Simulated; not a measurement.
**One shape, several levels: quartet CH3Cl2Si**

We compute a comparison of 6 runs (U-revPBE/6-31G*, UCAM-B3LYP/6-31G*, UHSE06/6-31G*, UPBE-QIDH/6-31G*, UPBE0/6-31G*, USVWN5/6-31G*) of quartet CH3Cl2Si. 

The calculation is run with an electronic-structure code.

58 further runs of the same task are left out: 2 that didn't finish, 56 set aside as unsound or not needed. Runs told in other sessions of the task aren't counted.

## 1. Starting point

CH3Cl2Si has 7 atoms, charge 0, and is taken as a quartet. SMILES of the parent species: `[CH2][SiH](Cl)Cl`. The coordinates come from a PBE0-D4/def2-TZVP relaxation. This is one conformer, not always the lowest. That shape belongs to the parent species and isn't relaxed for this state.

Bond lengths: C1–Si2 1.823 Å, Si2–Cl3 2.049 Å, Si2–Cl4 2.049 Å, C1–H5 1.085 Å, C1–H6 1.085 Å, Si2–H7 1.475 Å. Angles: C1–Si2–Cl3 110.0°, C1–Si2–Cl4 110.0°, Cl3–Si2–Cl4 107.9°, C1–Si2–H7 112.5°, Cl3–Si2–H7 108.1°, Cl4–Si2–H7 108.2°, Si2–C1–H5 122.1°, Si2–C1–H6 122.1°, H5–C1–H6 115.8°.

## 2. A single-point energy at U-revPBE/6-31G(d) (spherical functions) (run 1)

File in.yaml:

```yaml
crystal:
  periodic: [false, false, false]
  atoms:
    - symbol: C
      position_ang: [-0.692700, 0.892600, 0.197500]
    - symbol: Si
      position_ang: [0.466300, -0.499500, -0.003900]
    - symbol: Cl
      position_ang: [1.593800, -0.235400, -1.694300]
    - symbol: Cl
      position_ang: [-0.574000, -2.252500, -0.209200]
    - symbol: H
      position_ang: [-1.447700, 1.127200, -0.545500]
    - symbol: H
      position_ang: [-0.668800, 1.540600, 1.067500]
    - symbol: H
      position_ang: [1.384500, -0.641000, 1.142000]
basis:
  gaussian: {orbitals: 6-31G_st_-spherical.json}
hamiltonian: {xc: {name: revPBE}}
output: {orbitals: {seedname: orbitals}}
accuracy: high
magnetization: {spin_polarized: true, initial_magnetization: 3}
```

The basis set 6-31G* is read from a file made from the Basis Set Exchange's data (not shown).

Command:

```sh
$ dft run in.yaml --threads 1 --pin off --max-ram 3480MiB --events-out events.jsonl --progress --plain --runs-dir runs
```

Log:

```text
Warning: RAYON_NUM_THREADS=1 ignored (pool sized by the plan → 1); use --threads N
Functional definition: revPBE
  name "revPBE"
  parameter kappa = 1.245
  parameter beta = 0.06672455060314922
  exchange = pbe_x(kappa = kappa, mu = beta*pi^2/3)
  correlation = pbe_c(beta = beta)
1599 factors; integrals over basis functions are off by at most 3.7e-9 eV
mean field evaluation 1: about -33988.6622 eV, gradient 3.1e1 eV
mean field evaluation 2: about -33965.8276 eV, gradient 5.9e1 eV
mean field evaluation 4: about -33993.3301 eV, gradient 1.1e1 eV
mean field evaluation 8: about -33994.6199 eV, gradient 5.4e-1 eV
mean field evaluation 16: about -33994.6120 eV, gradient 1.3e-2 eV
mean field evaluation 32: about -33993.9679 eV, gradient 7.0e0 eV
mean field evaluation 64: about -33994.4761 eV, gradient 1.4e0 eV
mean field evaluation 96: about -33994.6040 eV, gradient 2.5e-1 eV
mean field -33994.61201028 eV, -1249.2789490021 hartree, gradient 7.6e-8 eV, S^2 3.753958; 10 other end points of the search recorded, 0 dependent functions left out
reference -33994.61201444 eV, -1249.2789491549 hartree; 30, 27 occupied and 44, 47 virtual orbitals, 1599 factors
Total energy: -33994.61201444 eV, -1249.2789491549 hartree
```

It took 24 s on 1 thread of Arm Neoverse V2, shared host; peak memory 0.25 GiB.

## 3. The energy at UCAM-B3LYP/6-31G(d) (spherical functions) (run 2)

File job.yaml:

```yaml
crystal:
  periodic: [false, false, false]
  atoms:
    - {symbol: C, position_ang: [-0.692700, 0.892600, 0.197500]}
    - {symbol: Si, position_ang: [0.466300, -0.499500, -0.003900]}
    - {symbol: Cl, position_ang: [1.593800, -0.235400, -1.694300]}
    - {symbol: Cl, position_ang: [-0.574000, -2.252500, -0.209200]}
    - {symbol: H, position_ang: [-1.447700, 1.127200, -0.545500]}
    - {symbol: H, position_ang: [-0.668800, 1.540600, 1.067500]}
    - {symbol: H, position_ang: [1.384500, -0.641000, 1.142000]}
basis:
  gaussian: {orbitals: 6-31G_st_-spherical.json}
magnetization: {spin_polarized: true, initial_magnetization: 3}
hamiltonian: {xc: {name: CAM-B3LYP}}
accuracy: high
output: {orbitals: {seedname: orbitals}}
```

The basis set 6-31G* is read from a file made from the Basis Set Exchange's data (not shown).

Command:

```sh
$ dft run job.yaml --threads 1 --pin off --max-ram 3480MiB --events-out events.jsonl --progress --plain --runs-dir runs
```

Log, shortened:

```text
Warning: RAYON_NUM_THREADS=1 ignored (pool sized by the plan → 1); use --threads N
Functional definition: CAM-B3LYP
  name "CAM-B3LYP"
[...]
1599 factors; integrals over basis functions are off by at most 3.7e-9 eV
401 factors; integrals over basis functions are off by at most 2.3e-9 eV
[...]
mean field -34000.51252641 eV, -1249.4957889703 hartree, gradient 2.3e-8 eV, S^2 3.757298; 6 other end points of the search recorded, 0 dependent functions left out
reference -34000.51254495 eV, -1249.4957896519 hartree; 30, 27 occupied and 44, 47 virtual orbitals, 1599 factors
Total energy: -34000.51254495 eV, -1249.4957896519 hartree
```

It took 62 s on 1 thread of Arm Neoverse V2, shared host; peak memory 0.45 GiB.

## 4. A single-point energy at UHSE06/6-31G(d) (spherical functions) (run 3)

File molecule.yaml:

```yaml
crystal:
  periodic: [false, false, false]
  atoms:
    - {symbol: C, position_ang: [-0.692700, 0.892600, 0.197500]}
    - {symbol: Si, position_ang: [0.466300, -0.499500, -0.003900]}
    - {symbol: Cl, position_ang: [1.593800, -0.235400, -1.694300]}
    - {symbol: Cl, position_ang: [-0.574000, -2.252500, -0.209200]}
    - {symbol: H, position_ang: [-1.447700, 1.127200, -0.545500]}
    - {symbol: H, position_ang: [-0.668800, 1.540600, 1.067500]}
    - {symbol: H, position_ang: [1.384500, -0.641000, 1.142000]}
basis:
  gaussian:
    orbitals: 6-31G_st_-spherical.json
magnetization:
  spin_polarized: true
  initial_magnetization: 3
hamiltonian:
  xc: {name: HSE06}
accuracy: high
output: {orbitals: {seedname: orbitals}}
```

The basis set 6-31G* is read from a file made from the Basis Set Exchange's data (not shown).

Command:

```sh
$ dft run molecule.yaml --threads 1 --pin off --max-ram 3480MiB --events-out events.jsonl --progress --plain --runs-dir runs
```

Log, shortened:

```text
Warning: RAYON_NUM_THREADS=1 ignored (pool sized by the plan → 1); use --threads N
Functional definition: HSE06
  name "HSE06"
[...]
1599 factors; integrals over basis functions are off by at most 3.7e-9 eV
99 factors; integrals over basis functions are off by at most 2.2e-9 eV
[...]
mean field -33987.33183589 eV, -1249.0114075282 hartree, gradient 2.6e-8 eV, S^2 3.756414; 10 other end points of the search recorded, 0 dependent functions left out
reference -33987.33183923 eV, -1249.0114076508 hartree; 30, 27 occupied and 44, 47 virtual orbitals, 1599 factors
Total energy: -33987.33183923 eV, -1249.0114076508 hartree
```

Run time: 50 s. Hardware: 1 thread of Arm Neoverse V2, shared host; peak memory 0.49 GiB.

Runs 4 to 5 aren't shown in full; the table further down has their settings and results.

## 5. The energy at USVWN5/6-31G(d) (spherical functions) (run 6)

File molecule.yaml:

```yaml
crystal:
  periodic: [false, false, false]
  atoms:
    - symbol: C
      position_ang: [-0.692700, 0.892600, 0.197500]
    - symbol: Si
      position_ang: [0.466300, -0.499500, -0.003900]
    - symbol: Cl
      position_ang: [1.593800, -0.235400, -1.694300]
    - symbol: Cl
      position_ang: [-0.574000, -2.252500, -0.209200]
    - symbol: H
      position_ang: [-1.447700, 1.127200, -0.545500]
    - symbol: H
      position_ang: [-0.668800, 1.540600, 1.067500]
    - symbol: H
      position_ang: [1.384500, -0.641000, 1.142000]
basis:
  gaussian: {orbitals: 6-31G_st_-spherical.json}
output: {orbitals: {seedname: orbitals}}
hamiltonian: {xc: {name: SVWN5}}
accuracy: high
magnetization: {spin_polarized: true, initial_magnetization: 3}
```

The basis set 6-31G* is read from a file made from the Basis Set Exchange's data (not shown).

Command:

```sh
$ dft run molecule.yaml --threads 1 --pin off --max-ram 3480MiB --events-out events.jsonl --progress --plain --runs-dir runs
```

Log:

```text
Warning: RAYON_NUM_THREADS=1 ignored (pool sized by the plan → 1); use --threads N
Functional definition: SVWN5
  name "SVWN5"
  exchange = slater_x
  correlation = vwn5_c
1599 factors; integrals over basis functions are off by at most 3.7e-9 eV
mean field evaluation 1: about -33871.5423 eV, gradient 3.4e1 eV
mean field evaluation 2: about -33844.1652 eV, gradient 6.4e1 eV
mean field evaluation 4: about -33877.1518 eV, gradient 1.1e1 eV
mean field evaluation 8: about -33878.4189 eV, gradient 1.4e0 eV
mean field evaluation 16: about -33878.4381 eV, gradient 5.3e-3 eV
mean field evaluation 32: about -33878.4381 eV, gradient 1.6e-8 eV
mean field evaluation 64: about -33878.3082 eV, gradient 1.1e0 eV
mean field evaluation 96: about -33877.3292 eV, gradient 1.5e0 eV
mean field -33878.43813434 eV, -1245.0096378068 hartree, gradient 1.6e-8 eV, S^2 3.752590; 10 other end points of the search recorded, 0 dependent functions left out
reference -33878.43813728 eV, -1245.0096379149 hartree; 30, 27 occupied and 44, 47 virtual orbitals, 1599 factors
Total energy: -33878.43813728 eV, -1245.0096379149 hartree
```

It took 10 s on 1 thread of Arm Neoverse V2, shared host; peak memory 0.22 GiB.

## 6. The series

| run | level | frozen core orbitals | energy (Eh) | HOMO energy (eV) | ⟨S²⟩ | wall time |
| --- | --- | --- | --- | --- | --- | --- |
| 1 | U-revPBE/6-31G* (spherical functions) | – | -1249.278949 | -0.64 | 3.754 | 24 s |
| 2 | UCAM-B3LYP/6-31G* (spherical functions) | – | -1249.495790 | -2.52 | 3.757 | 62 s |
| 3 | UHSE06/6-31G* (spherical functions) | – | -1249.011408 | -1.12 | 3.756 | 50 s |
| 4 | UPBE-QIDH/6-31G* (spherical functions) | 16 | -1248.679325 | -2.97 | 3.765 | 76 s |
| 5 | UPBE0/6-31G* (spherical functions) | – | -1249.034671 | -1.49 | 3.756 | 56 s |
| 6 | USVWN5/6-31G* (spherical functions) | – | -1245.009638 | -0.78 | 3.753 | 10 s |

## 7. What came out

| quantity | value |
| --- | --- |
| run 6: total energy | -1245.00964 Eh |
| run 6: HOMO energy (highest over α and β) | -0.78 eV |
| run 6: ⟨S²⟩ | 3.753 |

What this shows: Totals of different functionals can't be ranked against each other. All runs together took 4.6 min, the longest 76 s.
